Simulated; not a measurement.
# HfWC2: what a guessed cell relaxes into

The task: take a trial cell of HfWC2 to zero force and stress.

Computed with an electronic-structure code (DFT PBE, scalar-relativistic, plane waves, PAW, unless a step's input says otherwise).

## Step 1: The structure to begin with

Symmetry: Amm2, No. 38, orthorhombic system. The conventional cell has a = 3.893 Å, b = 7.925 Å, c = 4.743 Å, α = 90.00°, β = 90.00°, γ = 90.00°. Hf (site symmetry mm2) has 2 C at 2.01 Å and 1 W at 2.12 Å as nearest neighbours. W (site symmetry mm2) is surrounded by 1 Hf at 2.12 Å and 4 C at 2.24 to 2.42 Å. C (site symmetry m) is surrounded by 1 Hf at 2.01 Å and 2 W at 2.24 to 2.42 Å.

Structure file:

```xyz
4
Lattice="3.8928 0.0000 0.0000 0.0000 3.9626 2.3715 0.0000 -3.9626 2.3715" Properties=species:S:1:pos:R:3 pbc="T T T"
Hf    0.0000    0.0000    0.9202
W     0.0000    0.0000    3.0434
C     0.0000   -1.9090    1.5631
C     0.0000    1.9090    1.5631
```

The cell is invented: random cell by space group and Wyckoff sites (Amm2, No. 38). Its size is a rough estimate.

## Step 2: The guess as it stands, on a coarse mesh

Contents of input.yaml:

```yaml
crystal:
  lattice:
    - [3.89276487, 0.0, 0.0]
    - [0.0, 3.96262189, 2.37153223]
    - [0.0, -3.96262189, 2.37153223]
  atoms:
    - { symbol: Hf, position: [0.0, 0.1940201, 0.1940201] }
    - { symbol: W, position: [0.0, 0.64164388, 0.64164388] }
    - { symbol: C, position: [0.0, 0.08867873, 0.57043755] }
    - { symbol: C, position: [0.0, 0.57043755, 0.08867873] }
basis:
  ecutwfc: 420
kpoints:
  mp_grid: { grid: [4, 4, 4] }
hamiltonian:
  xc: pbe
scf:
  occupations: { method: gaussian, width: 0.1 }
  lower_state_search: "off"
output:
  forces: true
  stress: true
  eigenvalues: true
```

Launch:

```sh
> dft run input.yaml --threads 1 --pin off --max-ram 2560MiB --backend cpu --events-out ev --progress --plain --runs-dir out
```

The log of the run (excerpt; [...] marks lines left out):

```text
[...]
SCF converged after 7 iterations
Free energy (F): -26598.402111 eV
[...]
E sigma→0 (E₀):  -26598.395944 eV
Entropy (-TS):   -0.012334 eV (-3.083 meV/atom)
Fermi energy:    10.982962 eV
[...]
--- Forces (eV/Å), atoms counted from 1 ---
  atom   1  Hf     0.00000000    -0.00000000   -12.82040229
  atom   2  W      0.00000000     0.00000000     9.67617129
  atom   3  C      0.00000000    -4.14878623     1.57203542
  atom   4  C      0.00000000     4.14878623     1.57203542
[...]
--- Stress (GPa, compression-positive) ---
       -6.717113      -0.000000      -0.000000
       -0.000000     -10.847360       0.000000
       -0.000000       0.000000      47.066571
  P = ⅓ Tr σ = 9.8340 GPa (98.340 kbar)
--- Band table (eV; the first three rows and the last of 21) ---
[...]
```

Run time: 4.1 s. Hardware: 1 thread of Arm Neoverse V2, shared host; peak memory 0.33 GiB.

The probe gives pressure 9.8 GPa, largest force 12.82 eV/Å, gap on this mesh none (metal). A cheap, loose relaxation comes first.

## Step 3: Rough relaxation on the coarse mesh

input.yaml, as its differences from that of step 2:

```diff
@@ -23 +23,6 @@
   eigenvalues: true
+relax:
+  adjacent_minimum: "off"
+  f_tol: 0.04
+  max_steps: 70
+  cell: { stress_tol: 0.4 }
```

Launch:

```sh
> dft run input.yaml --threads 1 --pin off --max-ram 2560MiB --backend cpu --events-out ev --progress --plain --runs-dir out
```

The log of the run:

```text
Warning: RAYON_NUM_THREADS=1 ignored (pool sized by the plan → 1); use --threads N
Engine: dft, aarch64-unknown-linux-gnu
Pseudopotentials: kind: paw
Pseudopotential: Hf, paw, valence charge 26, recommended cutoff 420 eV (normal), Hf.paw
Pseudopotential: W, paw, valence charge 14, recommended cutoff 420 eV (normal), W.paw
Pseudopotential: C, paw, valence charge 4, recommended cutoff 420 eV (normal), C.paw
Functional definition: PBE
  parameter kappa = 0.804
  parameter beta = 0.06672455060314922
  exchange = pbe_x(kappa = kappa, mu = beta*pi^2/3)
  correlation = pbe_c(beta = beta)
Crystal: 4 atoms, lattice volume = 73.164 Å³
Basis set: ecut = 420 eV, 1427 PW (Γ), exchange–correlation on 54×64×64 points (8 copies of the dense FFT grid, shifted against one another)
Bands: 29, of which v1, the nominal top of the filled ones, is band 24 counted from 1 (23 counted from 0)
Symmetry: 4 space group operations
Space group: Amm2 (ITA 38), of the structure as read, at distance tolerance 4.2e-5 Å
k-points: 21 of 64 (time reversal used)
Non-local potential: Hf, projectors of the file, l = 0: 3, l = 1: 2, l = 2: 2, l = 3: 3
Non-local potential: W, projectors of the file, l = 0: 3, l = 1: 2, l = 2: 2, l = 3: 1
Non-local potential: C, projectors of the file, l = 0: 2, l = 1: 2, l = 2: 1
PAW form: soft (Blöchl's): semilocal exchange-correlation on the pseudo side does not see the compensation charge
PAW one-centre angular grid: Hf, 590 points (default); XC on 64 Gauss nodes
PAW one-centre angular grid: W, 590 points (default); XC on 64 Gauss nodes
PAW one-centre angular grid: C, 110 points (default); XC on 64 Gauss nodes
Initial density: superposition of atomic densities (neutral atoms: chi_scale 0, normalization atom), corrected by the library's trained network
Initial wavefunctions: pseudopotential atomic-orbital guess
Functional: x = pbe(κ = 0.804, μ = 0.2195149727645171), c = pbe(β = 0.06672455060314922)
SCF iter   1: F=—  HF=-26598.421491 eV  |F-HF|=—  |Δ(HF+E_count)|=         —  Δρ=1.32e-2  dr2=1.09e-1  ethr=1.77e-3  ⟨swp⟩=4.8  Hψ=2277  notcnv=0
preconditioner: auto → LDOS  [metal: Δε(μ)=0.069 eV  Ē_g=9.192 eV  σ=0.100 eV  W_gap=0.35  n_scr=20 (ndim 8)  ℏωp=24.6 eV  f_vac=0.078  D(μ)=2.56/eV (n_scr^D=20)  β→1.0]
SCF iter   2: F=—  HF=-26598.403434 eV  |F-HF|=—  |Δ(HF+E_count)|=   1.81e-2  Δρ=3.97e-3  dr2=9.06e-3  ethr=2.27e-4  ⟨swp⟩=2.0  Hψ=1073  notcnv=0  defer=13
SCF iter   3: F=—  HF=-26598.402454 eV  |F-HF|=—  |Δ(HF+E_count)|=   9.80e-4  Δρ=9.78e-4  dr2=9.17e-4  ethr=1.89e-5  ⟨swp⟩=2.0  Hψ=1042  notcnv=0  defer=13
SCF iter   4: F=—  HF=-26598.402113 eV  |F-HF|=—  |Δ(HF+E_count)|=   3.42e-4  Δρ=3.84e-4  dr2=1.16e-4  ethr=1.91e-6  ⟨swp⟩=2.0  Hψ=1078  notcnv=0  defer=13
SCF iter   5: F=—  HF=-26598.402080 eV  |F-HF|=—  |Δ(HF+E_count)|=   3.25e-5  Δρ=1.19e-4  dr2=1.24e-5  ethr=2.41e-7  ⟨swp⟩=2.0  Hψ=1077  notcnv=0  defer=13
SCF iter   6: F=—  HF=-26598.402110 eV  |F-HF|=—  |Δ(HF+E_count)|=   3.05e-5  Δρ=4.46e-5  dr2=1.91e-6  ethr=2.59e-8  ⟨swp⟩=2.0  Hψ=1053  notcnv=0  defer=13
SCF iter   7: F=-26598.402111 eV  HF=-26598.402111 eV  |F-HF|=5.26e-8  |Δ(HF+E_count)|=   9.29e-8  Δρ=1.10e-5  dr2=5.06e-8  ethr=2.08e-10  ⟨swp⟩=6.0  Hψ=2883  notcnv=0
SCF 1 converged in 7 iterations: F = -26598.402111 eV  dr2 = 5.06e-8
relax step   1: F+E_penalty+E_count = -26598.40211064 eV  Δ(F+E_penalty+E_count) = +0.000e0 eV  max|allowed force component| = 1.282e1 eV/Å  Δτ_max = 0.0000 Å  P = +9.834 GPa  Ω = 73.164 Å³  (7 SCF iters, dr2 threshold 1.00e-7 eV, accepted)
Crystal: 4 atoms, lattice volume = 72.253 Å³
Basis set: ecut = 420 eV, 1409 PW (Γ), exchange–correlation on 54×64×64 points (8 copies of the dense FFT grid, shifted against one another)
Initial density: handed on by an earlier stage of this run
Initial wavefunctions: those handed on with the density
iter 1 solved again at ethr=3.07e-3 eV; its pass at ethr=3.10e-3 eV (dr2=1.47e0 eV) is discarded
SCF iter   1: F=—  HF=-26601.729281 eV  |F-HF|=—  |Δ(HF+E_count)|=         —  Δρ=3.31e-2  dr2=1.48e0  ethr=3.07e-3  ⟨swp⟩=1.0  Hψ=4149  notcnv=0
preconditioner: auto → LDOS  [metal: Δε(μ)=0.034 eV  Ē_g=9.293 eV  σ=0.100 eV  W_gap=0.19  n_scr=20 (ndim 8)  ℏωp=24.7 eV  f_vac=0.061  D(μ)=3.15/eV (n_scr^D=26)  β→1.0]
SCF iter   2: F=—  HF=-26601.597654 eV  |F-HF|=—  |Δ(HF+E_count)|=   1.32e-1  Δρ=2.49e-2  dr2=9.03e-1  ethr=3.07e-3  ⟨swp⟩=4.0  Hψ=1361  notcnv=0
SCF iter   3: F=—  HF=-26601.331049 eV  |F-HF|=—  |Δ(HF+E_count)|=   2.67e-1  Δρ=4.77e-3  dr2=2.51e-2  ethr=1.88e-3  ⟨swp⟩=3.0  Hψ=1343  notcnv=0  defer=13
SCF iter   4: F=—  HF=-26601.325869 eV  |F-HF|=—  |Δ(HF+E_count)|=   5.18e-3  Δρ=1.42e-3  dr2=2.59e-3  ethr=5.22e-5  ⟨swp⟩=2.0  Hψ=1068  notcnv=0  defer=13
SCF iter   5: F=—  HF=-26601.325757 eV  |F-HF|=—  |Δ(HF+E_count)|=   1.12e-4  Δρ=4.13e-4  dr2=1.09e-4  ethr=5.40e-6  ⟨swp⟩=2.0  Hψ=958  notcnv=0  defer=13
SCF iter   6: F=—  HF=-26601.325763 eV  |F-HF|=—  |Δ(HF+E_count)|=   5.58e-6  Δρ=1.38e-4  dr2=2.23e-5  ethr=2.27e-7  ⟨swp⟩=2.0  Hψ=1086  notcnv=0  defer=13
SCF iter   7: F=—  HF=-26601.325763 eV  |F-HF|=—  |Δ(HF+E_count)|=   3.46e-7  Δρ=4.40e-5  dr2=1.13e-6  ethr=4.64e-8  ⟨swp⟩=2.0  Hψ=918  notcnv=0  defer=13
SCF iter   8: F=-26601.325763 eV  HF=-26601.325763 eV  |F-HF|=8.53e-8  |Δ(HF+E_count)|=   3.36e-8  Δρ=1.65e-5  dr2=1.31e-7  ethr=8.33e-10  ⟨swp⟩=10.4  Hψ=3412  notcnv=0
SCF 2 converged in 8 iterations: F = -26601.325763 eV  dr2 = 1.31e-7
relax step   2: F+E_penalty+E_count = -26601.32576291 eV  Δ(F+E_penalty+E_count) = -2.924e0 eV  max|allowed force component| = 1.998e0 eV/Å  Δτ_max = 0.1967 Å  P = +1.177 GPa  Ω = 72.253 Å³  energy of the carried Pulay correction = +1.207e-3 eV  (8 SCF iters, dr2 threshold 4.00e-7 eV, accepted)
Crystal: 4 atoms, lattice volume = 69.337 Å³
Basis set: ecut = 420 eV, 1381 PW (Γ), exchange–correlation on 54×64×64 points (8 copies of the dense FFT grid, shifted against one another)
iter 1 solved again at ethr=1.39e-3 eV; its pass at ethr=3.10e-3 eV (dr2=6.65e-1 eV) is discarded
SCF iter   1: F=—  HF=-26602.571963 eV  |F-HF|=—  |Δ(HF+E_count)|=         —  Δρ=2.54e-2  dr2=6.74e-1  ethr=1.39e-3  ⟨swp⟩=1.1  Hψ=4164  notcnv=0
preconditioner: auto → LDOS  [insulator: Δε(μ)=0.253 eV  Ē_g=9.480 eV  σ=0.100 eV  W_gap=0.79  n_scr=22 (ndim 8)  ℏωp=25.2 eV  f_vac=0.029  D(μ)=1.37/eV (n_scr^D=8)  ε∞_Penn≈8.1  β→1.0]
SCF iter   2: F=—  HF=-26602.624026 eV  |F-HF|=—  |Δ(HF+E_count)|=   5.21e-2  Δρ=2.68e-2  dr2=8.50e-1  ethr=1.39e-3  ⟨swp⟩=4.1  Hψ=1350  notcnv=0
SCF iter   3: F=—  HF=-26602.432424 eV  |F-HF|=—  |Δ(HF+E_count)|=   1.92e-1  Δρ=3.01e-3  dr2=6.11e-3  ethr=1.39e-3  ⟨swp⟩=3.0  Hψ=1180  notcnv=0  defer=13
SCF iter   4: F=—  HF=-26602.431169 eV  |F-HF|=—  |Δ(HF+E_count)|=   1.26e-3  Δρ=8.97e-4  dr2=4.74e-4  ethr=1.27e-5  ⟨swp⟩=2.1  Hψ=1132  notcnv=0  defer=13
SCF iter   5: F=—  HF=-26602.430799 eV  |F-HF|=—  |Δ(HF+E_count)|=   3.69e-4  Δρ=3.68e-4  dr2=9.19e-5  ethr=9.87e-7  ⟨swp⟩=3.2  Hψ=1338  notcnv=0  defer=13
SCF iter   6: F=—  HF=-26602.430799 eV  |F-HF|=—  |Δ(HF+E_count)|=   9.34e-7  Δρ=1.37e-4  dr2=1.82e-5  ethr=1.91e-7  ⟨swp⟩=2.3  Hψ=1109  notcnv=0  defer=13
SCF iter   7: F=—  HF=-26602.430799 eV  |F-HF|=—  |Δ(HF+E_count)|=   3.01e-7  Δρ=5.66e-5  dr2=2.39e-6  ethr=3.80e-8  ⟨swp⟩=2.0  Hψ=1034  notcnv=0  defer=13
SCF iter   8: F=—  HF=-26602.430800 eV  |F-HF|=—  |Δ(HF+E_count)|=   8.41e-7  Δρ=2.29e-5  dr2=6.23e-7  ethr=8.33e-10  ⟨swp⟩=10.9  Hψ=3985  notcnv=0
SCF iter   9: F=-26602.430800 eV  HF=-26602.430800 eV  |F-HF|=3.86e-10  |Δ(HF+E_count)|=   6.26e-8  Δρ=6.10e-6  dr2=2.63e-8  ethr=8.33e-10  ⟨swp⟩=7.0  Hψ=3069  notcnv=0
SCF 3 converged in 9 iterations: F = -26602.430800 eV  dr2 = 2.63e-8
relax step   3: F+E_penalty+E_count = -26602.43079976 eV  Δ(F+E_penalty+E_count) = -1.105e0 eV  max|allowed force component| = 6.540e-1 eV/Å  Δτ_max = 0.0948 Å  P = +4.686 GPa  Ω = 69.337 Å³  energy of the carried Pulay correction = +5.169e-3 eV  (9 SCF iters, dr2 threshold 4.00e-7 eV, accepted)
[... from here on, the SCF cycles and remarks between the steps are left out ...]
relax step   4: F+E_penalty+E_count = -26603.19313968 eV  Δ(F+E_penalty+E_count) = -7.623e-1 eV  max|allowed force component| = 4.996e-1 eV/Å  Δτ_max = 0.0156 Å  P = +0.775 GPa  Ω = 68.563 Å³  energy of the carried Pulay correction = +6.247e-3 eV  (8 SCF iters, dr2 threshold 4.00e-7 eV, accepted)
relax step   5: F+E_penalty+E_count = -26604.27324904 eV  Δ(F+E_penalty+E_count) = -1.080e0 eV  max|allowed force component| = 1.168e0 eV/Å  Δτ_max = 0.0335 Å  P = +0.295 GPa  Ω = 66.680 Å³  energy of the carried Pulay correction = +8.924e-3 eV  (10 SCF iters, dr2 threshold 4.00e-7 eV, accepted)
relax step   6: F+E_penalty+E_count = -26605.27143863 eV  Δ(F+E_penalty+E_count) = -9.982e-1 eV  max|allowed force component| = 1.320e0 eV/Å  Δτ_max = 0.0388 Å  P = +1.542 GPa  Ω = 64.193 Å³  energy of the carried Pulay correction = +1.257e-2 eV  (8 SCF iters, dr2 threshold 4.00e-7 eV, accepted)
relax step   7: F+E_penalty+E_count = -26605.68423864 eV  Δ(F+E_penalty+E_count) = -4.128e-1 eV  max|allowed force component| = 1.224e0 eV/Å  Δτ_max = 0.0469 Å  P = +3.446 GPa  Ω = 60.810 Å³  energy of the carried Pulay correction = +1.775e-2 eV  (8 SCF iters, dr2 threshold 4.00e-7 eV, accepted)
relax step   8: F+E_penalty+E_count = -26605.73540320 eV  Δ(F+E_penalty+E_count) = -5.116e-2 eV  max|allowed force component| = 1.031e0 eV/Å  Δτ_max = 0.0454 Å  P = +0.092 GPa  Ω = 58.566 Å³  energy of the carried Pulay correction = +2.133e-2 eV  (8 SCF iters, dr2 threshold 4.00e-7 eV, accepted)
relax step   9: F+E_penalty+E_count = -26605.80718430 eV  Δ(F+E_penalty+E_count) = -7.178e-2 eV  max|allowed force component| = 1.709e-2 eV/Å  Δτ_max = 0.0659 Å  P = +0.235 GPa  Ω = 59.151 Å³  energy of the carried Pulay correction = +2.039e-2 eV  (7 SCF iters, dr2 threshold 4.00e-7 eV, accepted)
relax step  10: F+E_penalty+E_count = -26605.80812512 eV  Δ(F+E_penalty+E_count) = -9.408e-4 eV  max|allowed force component| = 3.070e-3 eV/Å  Δτ_max = 0.0012 Å  P = +0.005 GPa  Ω = 59.502 Å³  energy of the carried Pulay correction = +1.982e-2 eV  (6 SCF iters, dr2 threshold 4.00e-7 eV, accepted)
relax step  11: F+E_penalty+E_count = -26605.90414012 eV  Δ(F+E_penalty+E_count) = -9.601e-2 eV  max|allowed force component| = 3.024e-3 eV/Å  Δτ_max = 0.0000 Å  P = +1.529 GPa  Ω = 59.502 Å³  stress off target by 4.54e0 GPa  SCF on the basis re-selected at this cell (its energy is not comparable with the rows above)  (7 SCF iters)
relax step  12: F+E_penalty+E_count = -26605.91098258 eV  Δ(F+E_penalty+E_count) = -6.842e-3 eV  max|allowed force component| = 5.784e-3 eV/Å  Δτ_max = 0.0002 Å  P = -0.398 GPa  Ω = 59.916 Å³  energy of the carried Pulay correction = -6.314e-4 eV  (6 SCF iters, dr2 threshold 4.00e-7 eV, accepted)
relax step  13: F+E_penalty+E_count = -26605.91130336 eV  Δ(F+E_penalty+E_count) = -3.208e-4 eV  max|allowed force component| = 3.871e-4 eV/Å  Δτ_max = 0.0001 Å  P = +0.004 GPa  Ω = 59.826 Å³  energy of the carried Pulay correction = -4.955e-4 eV  (6 SCF iters, dr2 threshold 4.00e-7 eV, accepted)
iter 1 solved again at ethr=2.17e-8 eV; its pass at ethr=3.10e-3 eV (dr2=1.04e-5 eV) is discarded
SCF iter   1: F=—  HF=-26605.911793 eV  |F-HF|=—  |Δ(HF+E_count)|=         —  Δρ=5.28e-5  dr2=1.26e-7  ethr=2.17e-8  ⟨swp⟩=3.4  Hψ=4165  notcnv=0
preconditioner: auto → Resta (q_TF=auto, 2.630 Å⁻¹)  ε∞=8.7  [insulator: Δε(μ)=0.144 eV  Ē_g=9.778 eV  σ=0.100 eV  W_gap=0.68  n_scr=18 (ndim 8)  ℏωp=27.2 eV  f_vac=0.000  D(μ)=1.83/eV (n_scr^D=10)  ε∞_Penn≈8.7]
SCF iter   2: F=—  HF=-26605.911783 eV  |F-HF|=—  |Δ(HF+E_count)|=   1.02e-5  Δρ=2.75e-5  dr2=3.72e-8  ethr=2.63e-10  ⟨swp⟩=2.1  Hψ=1112  notcnv=0
SCF iter   3: F=—  HF=-26605.911784 eV  |F-HF|=—  |Δ(HF+E_count)|=   1.21e-6  Δρ=5.30e-6  dr2=3.08e-9  ethr=7.75e-11  ⟨swp⟩=2.0  Hψ=946  notcnv=0
iter 4 did not close the SCF: its close was put off for the readings that it lacked (scf_convergence_deferred on its scf_iter line)
SCF iter   4: F=-26605.911784 eV  HF=-26605.911784 eV  |F-HF|=6.00e-10  |Δ(HF+E_count)|=   2.79e-8  Δρ=1.06e-6  dr2=5.32e-10  ethr=6.42e-12  ⟨swp⟩=2.1  Hψ=1089  notcnv=0
iter 5 did not close the SCF: its close was put off for the readings that it lacked (scf_convergence_deferred on its scf_iter line)
SCF iter   5: F=-26605.911784 eV  HF=-26605.911784 eV  |F-HF|=1.42e-10  |Δ(HF+E_count)|=  5.97e-10  Δρ=4.18e-7  dr2=1.02e-10  ethr=1.11e-12  ⟨swp⟩=3.0  Hψ=1121  notcnv=0
SCF iter   6: F=-26605.911784 eV  HF=-26605.911784 eV  |F-HF|=3.64e-12  |Δ(HF+E_count)|=  1.46e-10  Δρ=1.06e-7  dr2=7.73e-12  ethr=1.00e-12  ⟨swp⟩=2.4  Hψ=1801  notcnv=0
SCF 14 converged in 6 iterations: F = -26605.911784 eV  dr2 = 7.73e-12
relax step  14: F+E_penalty+E_count = -26605.91178428 eV  Δ(F+E_penalty+E_count) = -4.809e-4 eV  max|allowed force component| = 3.821e-4 eV/Å  Δτ_max = 0.0000 Å  P = +0.013 GPa  Ω = 59.826 Å³  stress off target by 3.23e-2 GPa  SCF on the basis re-selected at this cell (its energy is not comparable with the rows above)  (6 SCF iters)
basis re-selected at this cell: Δ(F+E_penalty+E_count) = -4.809e-4 eV, ΔP = +0.009 GPa vs the last step (what re-selecting the basis moved, of the pressure what is left beyond the Pulay correction that the steps carried, after the strain that the cell walked since its last selection, with what the two solves' SCF thresholds leave and, on support functions, any second-order correction that the steps lacked; it is no measure of the basis error at this ecutwfc). This SCF's stress stands 3.23e-2 GPa from its target on what of the cell is left free (relax.cell.stress_tol is 4.00e-1 GPa) and its largest allowed force component is 3.82e-4 eV/Å (relax.f_tol is 4.00e-2 eV/Å): within both
SCF converged after 6 iterations
Free energy (F): -26605.911784 eV
Harris-Foulkes:  -26605.911784 eV  (|F-HF|=3.64e-12)
Internal energy: -26605.902610 eV  (E = F + TS)
E sigma→0 (E₀):  -26605.907197 eV
Entropy (-TS):   -0.009174 eV (-2.294 meV/atom)
Fermi energy:    14.715509 eV
--- Per-component energies (eV) ---
  E_band       = -209.879581
  E_kinetic    = 1045.408565
  E_local      = -7292.726633  (includes V_loc(G=0)·N_el)
  E_nonlocal   = -1188.668275
  E_hartree    = 3282.312740
  E_xc         = -660.981541
  E_vxc        = -621.175210  (∫ρ·V_xc dr)
  E_paw        = -15688.642098  (= ΣΔE_a)
  E_vpaw       = 1282.656629  (= ΣTr[D̂ρ^β])
  E_aug_tail   = -0.000065  (compensation charges beyond the density's cutoff)
  E_ewald      = -6102.605302
  E_smearing   = -0.009174  (= −TS)
  E_closure    = -0.000000  (closes the sum)
  Σ components = -26605.911784   (vs F -26605.911784, Δ=0.00e0)
--- Forces (eV/Å), atoms counted from 1 ---
  atom   1  Hf     0.00000000     0.00000000    -0.00038195
  atom   2  W      0.00000000     0.00000000     0.00023245
  atom   3  C     -0.00000000    -0.00020123     0.00007502
  atom   4  C      0.00000000     0.00020123     0.00007502
  max |Σ_I F_I| component: 5.29e-7 eV/Å
--- Stress (GPa, compression-positive) ---
        0.004269       0.000000      -0.000000
        0.000000       0.001754      -0.000000
       -0.000000      -0.000000       0.032277
  P = ⅓ Tr σ = 0.0128 GPa (0.128 kbar)
--- Band table (eV; the first three rows and the last of 21) ---
  k-point 0: bands = ["-59.2981", "-46.5213", "-23.5468", "-23.5468", "-23.4281", "-15.3483", "-15.2818", "-15.2818", "2.4503", "3.4499", "3.4499", "3.4661", "3.5376", "3.5394", "3.6315", "3.6315", "3.8145", "11.8870", "12.4053", "12.8731", "12.8736", "14.1166", "15.0393", "15.4246", "15.4255", "15.5213", "15.5218", "16.0881", "17.6125"]
  k-point 1: bands = ["-59.2981", "-46.5213", "-23.5480", "-23.5448", "-23.4277", "-15.3474", "-15.3054", "-15.2873", "3.0312", "3.4492", "3.4673", "3.4716", "3.5389", "3.5399", "3.5927", "3.6351", "4.2910", "11.0458", "12.1016", "12.1520", "12.5817", "12.5959", "13.9308", "14.0286", "14.6582", "15.6670", "16.5501", "17.9323", "18.7378"]
  k-point 2: bands = ["-59.2981", "-46.5214", "-23.5492", "-23.5428", "-23.4273", "-15.3465", "-15.3287", "-15.2929", "3.3392", "3.4485", "3.4685", "3.5384", "3.5423", "3.5718", "3.6388", "4.2644", "4.5368", "9.6817", "10.5156", "12.1339", "12.1634", "12.5091", "13.4997", "13.5121", "14.1914", "15.8376", "18.1770", "18.4467", "19.2458"]
  k-point 20: bands = ["-59.2930", "-46.5071", "-23.5686", "-23.5415", "-23.5415", "-15.6614", "-15.2648", "-15.2648", "3.4339", "3.4339", "3.4394", "3.5312", "3.5404", "3.6162", "3.6163", "6.6278", "6.6282", "8.5684", "9.0159", "9.9578", "9.9579", "10.4554", "11.5132", "17.0853", "17.0858", "17.1529", "17.8344", "18.4672", "18.5590"]
--- Relaxed structure (12 steps of the walk, 12 accepted, 2 SCFs on fresh bases) ---
  F+E_penalty+E_count = -26605.91178428 eV   max|allowed force component| = 3.821e-4 eV/Å   (the final SCF, on the basis selected at the relaxed cell)
  cell:  # Å, volume = 59.8259 Å³
    - [3.262146888668063, -8.514496861764343e-34, -4.391687855015293e-33]
    - [-3.542213033006718e-33, 3.028286606214118, 3.0280207684161065]
    - [-1.808754538928e-33, -3.028286606214118, 3.0280207684161065]
  atoms:
    - { symbol: Hf, position: [-5.991065142425095e-36, 0.12369122407623126, 0.12369122407623126] }
    - { symbol: W, position: [-5.99106514242518e-36, 0.6236739769105945, 0.6236739769105945] }
    - { symbol: C, position: [4.2710496660514926e-35, 0.12372227351262938, 0.623692785500545] }
    - { symbol: C, position: [-3.0728366375664394e-35, 0.623692785500545, 0.12372227351262938] }
```

It took 80 s on 1 thread of Arm Neoverse V2, shared host; peak memory 0.39 GiB.

Step by step:

```
step  energy from step 1 (eV/cell)  largest force component (eV/Å)  pressure (GPa)  volume (Å³)
   1                        0.0000                         12.8204            9.83        73.16
   2                       -2.9237                          1.9979            1.18        72.25
   3                       -4.0287                          0.6540            4.69        69.34
   4                       -4.7910                          0.4996            0.77        68.56
   5                       -5.8711                          1.1676            0.29        66.68
   6                       -6.8693                          1.3204            1.54        64.19
   7                       -7.2821                          1.2243            3.45        60.81
   8                       -7.3333                          1.0312            0.09        58.57
   9                       -7.4051                          0.0171            0.23        59.15
  10                       -7.4060                          0.0031            0.01        59.50
  11                       -7.5020                          0.0030            1.53        59.50
  12                       -7.5089                          0.0058           -0.40        59.92
  13                       -7.5092                          0.0004            0.00        59.83
  14                       -7.5097                          0.0004            0.01        59.83
```

Step 1 is the start. Steps 11, 14 each repeat the geometry before them on a plane-wave basis chosen anew, so the energy can jump there without any move.

Lengths and angles in the start's conventional setting:

|  | before | after | change |
| --- | --- | --- | --- |
| a (Å) | 3.893 | 3.262 | -16.2 % |
| b (Å) | 7.925 | 6.057 | -23.6 % |
| c (Å) | 4.743 | 6.056 | +27.7 % |
| volume (Å³/atom) | 18.29 | 14.96 | -18.2 % |
| shortest distance (Å) | 2.014 | 2.141 | +6.3 % |
| space group (0.01 Å) | Amm2 | P4/mmm | changed |

[end of part 1 of 2]
